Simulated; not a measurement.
# Sm2Si: further runs on a relaxed guess

Aim: for this structure of Sm2Si, compute bands, density of states and charges.

Computed with an electronic-structure code (DFT PBE, scalar-relativistic, plane waves, PAW; 4f electrons in the core of a trivalent norm-conserving potential, unless a step's input says otherwise).

## 1. Starting point

The structure is hexagonal, space group P-6m2 (No. 187). Conventional cell: a = 4.746 Å, b = 4.746 Å, c = 6.159 Å, α = 90.00°, β = 90.00°, γ = 120.00°. Sm (site symmetry -6m2) is surrounded by 2 Sm at 3.08 Å. Sm (site symmetry -6m2) has 3 Si at 2.74 Å and 2 Sm at 3.08 Å in its first shell of neighbours. Si (site symmetry -6m2) is surrounded by 3 Sm at 2.74 Å.

As a file:

```xyz
3
Lattice="4.7460 0.0000 0.0000 -2.3730 4.1101 0.0000 0.0000 0.0000 6.1587" Properties=species:S:1:pos:R:3 pbc="T T T"
Sm    2.3730    1.3700    0.0000
Sm    2.3730    1.3700    3.0793
Si    0.0000    0.0000    3.0793
```

It is the end of an earlier relaxation with the same method, from a generated guess; it is a trial structure. At a tolerance of 0.05 Å it has space group P-6m2 (No. 187); it has 40.04 Å³/atom, an uncorrected energy of +0.92 eV/atom over the elements.

## 2. Electronic structure at the relaxed geometry

Input file input.yaml:

```yaml
crystal:
  lattice:
    - [4.7459539658, 0.0, 0.0]
    - [-2.3729769829, 4.1101166996, 0.0]
    - [0.0, 0.0, 6.1586670588]
  atoms:
    - { symbol: Sm, position: [0.6666666667, 0.3333333333, 0.0] }
    - { symbol: Sm, position: [0.6666666667, 0.3333333333, 0.5] }
    - { symbol: Si, position: [0.0, 0.0, 0.5] }
basis:
  ecutwfc: 690
kpoints:
  mp_grid: { grid: [12, 12, 8] }
  band_path:
    path:
      - [[0.0, 0.0, 0.0], [0.5, 0.0, 0.0], [0.33333333, 0.33333333, 0.0], [0.0, 0.0, 0.0], [0.0, 0.0, 0.5], [0.5, 0.0, 0.5], [0.33333333, 0.33333333, 0.5], [0.0, 0.0, 0.5]]
      - [[0.5, 0.0, 0.5], [0.5, 0.0, 0.0]]
      - [[0.33333333, 0.33333333, 0.5], [0.33333333, 0.33333333, 0.0]]
    npoints: 14
hamiltonian:
  xc: pbe
  pseudopotentials:
    kind: paw
    paw: { Sm: "pseudopotentials/pbe/nc/lanthanide_3plus/Sm.nc.paw" }
scf:
  occupations: { method: gaussian, width: 0.1 }
  n_extra_bands: 7
output:
  forces: true
  stress: true
  eigenvalues: true
  populations: true
  dos: { projected: true, de: 0.02, nscf_kmesh: { grid: [15, 15, 10] } }
  bader: true
```

Started as:

```sh
dft run input.yaml --threads 1 --pin off --max-ram 2560MiB --backend cpu --events-out ev --progress --plain --runs-dir out
```

The program printed:

```text
Error: output.bader: true with hamiltonian.pseudopotentials: <unaugmented record beside PAW files> — this reads the all-electron partial waves of every species, and a norm-conserving record has none; drop the request, or put every species on PAW files
```

Run time: 0.04 s. Hardware: 1 thread of Arm Neoverse V1, shared host; peak memory 0.062 GiB.

The program refused the input.

## 3. Bands, states and charges

input.yaml: that of step 2 with these lines changed.

```diff
@@ -13,8 +13,2 @@
   mp_grid: { grid: [12, 12, 8] }
-  band_path:
-    path:
-      - [[0.0, 0.0, 0.0], [0.5, 0.0, 0.0], [0.33333333, 0.33333333, 0.0], [0.0, 0.0, 0.0], [0.0, 0.0, 0.5], [0.5, 0.0, 0.5], [0.33333333, 0.33333333, 0.5], [0.0, 0.0, 0.5]]
-      - [[0.5, 0.0, 0.5], [0.5, 0.0, 0.0]]
-      - [[0.33333333, 0.33333333, 0.5], [0.33333333, 0.33333333, 0.0]]
-    npoints: 14
 hamiltonian:
@@ -33,2 +27,6 @@
   dos: { projected: true, de: 0.02, nscf_kmesh: { grid: [15, 15, 10] } }
-  bader: true
+  bader: false
+  write_density: true
+  write_potential: true
+  elf: true
+  volumetric_format: npy
```

Started as:

```sh
dft run input.yaml --threads 1 --pin off --max-ram 2560MiB --backend cpu --events-out ev --progress --plain --runs-dir out
```

The program printed (excerpt; [...] marks lines left out):

```text
Warning: RAYON_NUM_THREADS=1 ignored (pool sized by the plan → 1); use --threads N
Sm: read from a norm-conserving record beside PAW files; such a site has no one-centre terms, and under a hybrid no exact exchange with its core (scaled_semilocal), whatever hamiltonian.pseudopotentials.frozen_core_exchange says
scf.n_extra_bands = 7 over 13 filled bands (N_el = 26.0): the run solves 20 bands
[...]
Pseudopotentials: kind: paw
Pseudopotential: Sm, nc, valence charge 11, recommended cutoff 680.284656 eV (normal), <dir>
Pseudopotential: Si, paw, valence charge 4, recommended cutoff 420 eV (normal), Si.paw
Functional definition: PBE
[...]
Crystal: 3 atoms, lattice volume = 120.134 Å³
Basis set: ecut = 690 eV, 4929 PW (Γ), exchange–correlation on 90×90×108 points (8 copies of the dense FFT grid, shifted against one another)
[...]
Free energy (F): -2813.513482 eV
[...]
E sigma→0 (E₀):  -2813.497025 eV
Entropy (-TS):   -0.032915 eV (-10.972 meV/atom)
Fermi energy:    5.926341 eV
[...]
--- Forces (eV/Å), atoms counted from 1 ---
  atom   1  Sm     0.00000000     0.00000000     0.00000000
  atom   2  Sm     0.00000000     0.00000000     0.00000000
  atom   3  Si    -0.00000000     0.00000000     0.00000000
[...]
--- Stress (GPa, compression-positive) ---
        0.001078      -0.000000       0.000000
        0.000000       0.001078       0.000000
        0.000000       0.000000      -0.003912
  P = ⅓ Tr σ = -0.0006 GPa (-0.006 kbar)
--- Band table (eV; the first three rows and the last of 95) ---
  k-point 0: bands = ["-36.4295", "-34.3812", "-16.0532", "-15.7819", "-15.7819", "-13.8526", "-13.8526", "-13.6610", "-0.9990", "4.2063", "4.8255", "4.8255", "5.3628", "5.4187", "6.2425", "6.2425", "7.3768", "7.3768", "9.9162", "11.1487"]
[...]
--- Löwdin populations: 3 sites ---
  site symbol       q [e]
     0     Sm     10.5209
     1     Sm     10.9865
     2     Si      4.4107
  spilling = 0.003150 (of n_electrons = 26.000000)
```

It took 1.9 min on 1 thread of Arm Neoverse V1, shared host; peak memory 0.77 GiB.

Site by site:

| atom | Löwdin electrons |
| --- | --- |
| Sm1 | 10.52 |
| Sm2 | 10.99 |
| Si3 | 4.41 |

Counts of states by energy window (eV from the Fermi level), total and by projection:

| from | to | total | Sm 6s | Sm 5d | Si 3s | Si 3p |
| --- | --- | --- | --- | --- | --- | --- |
| -6 | -5 | 0.18 | 0.00 | 0.04 | 0.13 | 0.00 |
| -5 | -4 | 0.00 | 0.00 | 0.00 | 0.00 | 0.00 |
| -4 | -3 | 0.00 | 0.00 | 0.00 | 0.00 | 0.00 |
| -3 | -2 | 0.28 | 0.14 | 0.04 | 0.00 | 0.09 |
| -2 | -1 | 3.77 | 0.59 | 1.44 | 0.04 | 1.60 |
| -1 | 0 | 3.92 | 0.23 | 2.46 | 0.01 | 1.09 |
| 0 | 1 | 3.66 | 0.25 | 2.90 | 0.02 | 0.37 |
| 1 | 2 | 4.19 | 0.21 | 3.35 | 0.01 | 0.40 |

The solved bands begin to run out at 2.2 eV, so nothing above is shown.

Below -6 eV lie 18 or so more states.

Density in a lattice plane of the grid's cell (edges 4.75 and 4.75 Å, at 0.500 of the third edge), which holds Sm and Si.

Values in e/Å³, 12 rows by 12 columns:
```
0.22 0.41 0.32 0.16 0.08 0.05 0.05 0.08 0.16 0.32 0.41 0.22
0.43 0.32 0.17 0.08 0.04 0.03 0.04 0.08 0.17 0.32 0.43 0.44
0.28 0.16 0.08 0.04 0.03 0.03 0.04 0.08 0.16 0.28 0.38 0.38
0.16 0.08 0.04 0.03 0.02 0.03 0.04 0.08 0.16 0.26 0.32 0.26
0.13 0.05 0.03 0.03 0.03 0.03 0.05 0.13 0.33 0.60 0.60 0.33
0.13 0.05 0.04 0.04 0.04 0.05 0.13 0.57 1.65 2.14 1.65 0.56
0.13 0.08 0.08 0.08 0.08 0.13 0.57 2.25 1.79 1.79 2.25 0.57
0.16 0.16 0.17 0.16 0.16 0.33 1.65 1.79 0.21 1.79 1.65 0.33
0.28 0.32 0.32 0.28 0.26 0.60 2.14 1.79 1.79 2.14 0.60 0.26
0.43 0.41 0.43 0.38 0.32 0.60 1.65 2.25 1.65 0.60 0.32 0.38
0.22 0.22 0.44 0.38 0.26 0.33 0.56 0.57 0.33 0.26 0.38 0.44
0.05 0.22 0.43 0.28 0.16 0.13 0.13 0.13 0.16 0.28 0.43 0.22
```
Columns run along the first of these edges and rows up along the second, over one cell in 12 and 12 even steps from the bottom left corner. Atoms in the plane (fractional): Sm at (0.67, 0.33), Si at (1.00, 0.00).

ELF in the same plane.

Ten even steps from ' ' (0.02) to '@' (0.89):
```
++==**%%@@@@%%**::..        ..--**%%@@@@%%++==++
++**%%@@@@@@##++::        ..--**%%@@@@@@%%**++++
%%@@@@@@@@%%**==..      ..--++##@@@@@@@@%%%%####
@@@@@@@@%%**==::..      ::==**%%%%@@@@@@@@@@@@@@
%%%%%%##**==::..      ..::==**##%%%%%%%%@@@@@@%%
++++++==--::..        ..::--==++++++++********++
::::::....              ....::::::::--------::::
..                          ....::----====--::..
..          ....          ..::==**########**==::
..      ..::::::..      ..--##@@@@@@@@@@@@%%##--
..  ..::======--::..  ..==%%@@@@%%##%%@@@@@@##--
....--++####**++::....--##@@@@##--::++@@@@@@**::
::==##%%%%%%##**--..::**@@@@##..    ++@@@@##--..
++%%@@@@@@@@%%**--::--##@@%%==    --%%@@%%==::--
%%@@@@@@@@@@%%**--::==%%@@%%**==++%%@@%%==::--**
@@@@@@@@@@@@%%**--::++%%@@@@@@@@@@@@##==::==##@@
%%######%%@@@@**--::==##@@@@@@@@%%**----==##@@@@
++==++**%%@@@@**--::--++##%%%%**==::--++%%@@%%##
++++==**%%@@%%**--..::--====--::::--++%%@@%%**==
**++==##@@@@%%**--..............--**%%@@@@##==++
```
Columns run along the first of these edges and rows up along the second, over one cell in 24 and 20 even steps from the bottom left corner. Atoms in the plane (fractional): Sm at (0.67, 0.33), Si at (1.00, 0.00).

Both are smooth fields of the valence electrons: close to the nuclei they are not physical.

The highest ELF values outside the cores: 0.86 beside Si, off the lines to its neighbours, 1.1 Å from Si.

## 4. The same system, input altered

input.yaml: that of step 3 with these lines changed.

```diff
@@ -14,3 +14,3 @@
 hamiltonian:
-  xc: pbe
+  xc: scan0x
   pseudopotentials:
@@ -20,13 +20,6 @@
   occupations: { method: gaussian, width: 0.1 }
-  n_extra_bands: 7
+  max_iter: 60
 output:
   forces: true
+  eigenvalues: true
   stress: true
-  eigenvalues: true
-  populations: true
-  dos: { projected: true, de: 0.02, nscf_kmesh: { grid: [15, 15, 10] } }
-  bader: false
-  write_density: true
-  write_potential: true
-  elf: true
-  volumetric_format: npy
```

Started as:

```sh
dft run input.yaml --threads 1 --pin off --max-ram 2560MiB --backend cpu --events-out ev --progress --plain --runs-dir out
```

The program printed:

```text
Error: YAML parse error: error: line 15 column 7: hamiltonian.xc: unknown variant `scan0x`, expected one of `lda`, `lda-pw`, `pw92`, `pbe`, `pbesol`, `rpbe`, `revpbe`, `blyp`, `pbe0`, `revpbe0`, `b3lyp`, `b3lyp5`, `hse06`, `wpbeh`, `hiss`, `lc_wpbe`, `cam_b3lyp`, `hf`, `r2scan`, `r2scanh`, `r2scan0`, `r2scan50`
  --> <input>:15:7
   |
13 |   mp_grid: { grid: [12, 12, 8] }
14 | hamiltonian:
15 |   xc: scan0x
   |       ^ hamiltonian.xc: unknown variant `scan0x`, expected one of `lda`, `lda-pw`, `pw92`, `pbe`, `pbesol`, `rpbe`, `revpbe`, `blyp`, `pbe0`, `revpbe0`, `b3lyp`, `b3lyp5`, `hse06`, `wpbeh`, `hiss`, `lc_wpbe`, `cam_b3lyp`, `hf`, `r2scan`, `r2scanh`, `r2scan0`, `r2scan50`
16 |   pseudopotentials:
17 |     kind: paw
   |
```

Run time: 0.02 s. Hardware: 1 thread of Arm Neoverse V1, shared host; peak memory 0.016 GiB.

## 5. Reading the log

Nothing was computed: the input was turned down at the start. Its message: «line 15 column 7: hamiltonian.xc: unknown variant `scan0x`, expected one of `lda`, `lda-pw`, `pw92`, `pbe`, `pbesol`, `rpbe`, `revpbe`, `blyp`, ...»

The suspect setting: hamiltonian.xc is scan0x. The functional or method isn't one that the program knows by that name.

What to do: set hamiltonian.xc to pbe. Any name on the list would pass the check; a listed functional of a like name need not be the same functional.

## 6. Outcome

```
                 quantity                 value
                      gap          none (metal)
states at the Fermi level  6.58 per eV per cell
```

What this shows: It comes out metallic. Of the projected weight within 0.25 eV of the Fermi level, the largest part is Sm 5d (69 %) and Si 3p (21 %). These runs have no spin-orbit coupling; with Sm it would split and shift bands. The lanthanide's 4f electrons sit in the core of its potential, so it is trivalent by construction and shows no f bands or moments.

